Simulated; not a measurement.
# TaGeSe3: the cost of one run

Method: DFT r2SCAN, scalar-relativistic, plane waves, PAW.

5 further runs of the same task are left out: 5 set aside as unsound or not needed. Runs told in other sessions of the task aren't counted.

## Step 1: The structure to begin with

Symmetry: Pm-3m, No. 221, cubic system. The conventional cell has a = 4.040 Å, b = 4.040 Å, c = 4.040 Å, α = 90.00°, β = 90.00°, γ = 90.00°. Ta (site symmetry m-3m) is surrounded by 6 O at 2.02 Å. Around Sn (site symmetry m-3m) lie 12 O at 2.86 Å. Around O (site symmetry 4/mmm) lie 2 Ta at 2.02 Å and 4 Sn at 2.86 Å.

Structure file:

```
Ta Sn O
1.0
     4.03971    0.00000    0.00000
     0.00000    4.03971    0.00000
     0.00000    0.00000    4.03971
Ta Sn O
1 1 3
Direct
  0.50000 0.50000 0.50000
  0.00000 0.00000 0.00000
  0.00000 0.50000 0.50000
  0.50000 0.00000 0.50000
  0.50000 0.50000 0.00000
```

This cell was relaxed beforehand with the same method: volume 13.18 Å³/atom, gap on the mesh none (metal).

## Step 2: O → Se, Sn → Ge: the starting cell

TaGeSe3 starts from the relaxed positions of TaSnO3, with all lengths scaled by 1.177, a guess from tabulated radii.

## Step 3: Quick check of gap, pressure and forces (TaGeSe3)

input.yaml

```yaml
crystal:
  lattice:
    - [4.755731792, 0.0, 0.0]
    - [0.0, 4.755731792, 0.0]
    - [0.0, 0.0, 4.755731792]
  atoms:
    - { symbol: Ta, position: [0.5, 0.5, 0.5] }
    - { symbol: Ge, position: [0.0, 0.0, 0.0] }
    - { symbol: Se, position: [0.0, 0.5, 0.5] }
    - { symbol: Se, position: [0.5, 0.0, 0.5] }
    - { symbol: Se, position: [0.5, 0.5, 0.0] }
basis:
  ecutwfc: 500
kpoints:
  mp_grid: { grid: [4, 4, 4] }
hamiltonian:
  xc: r2scan
scf:
  occupations: { method: gaussian, width: 0.1 }
output:
  forces: true
  stress: true
  eigenvalues: true
```

Launch:

```
$ dft run input.yaml --threads 1 --pin off --max-ram 2560MiB --backend cpu --events-out ev --progress --plain --runs-dir out
```

What time and memory should one allow on 1 thread of Arm Neoverse V2, shared host?

About 7.7 s, with a peak of 0.59 GiB.
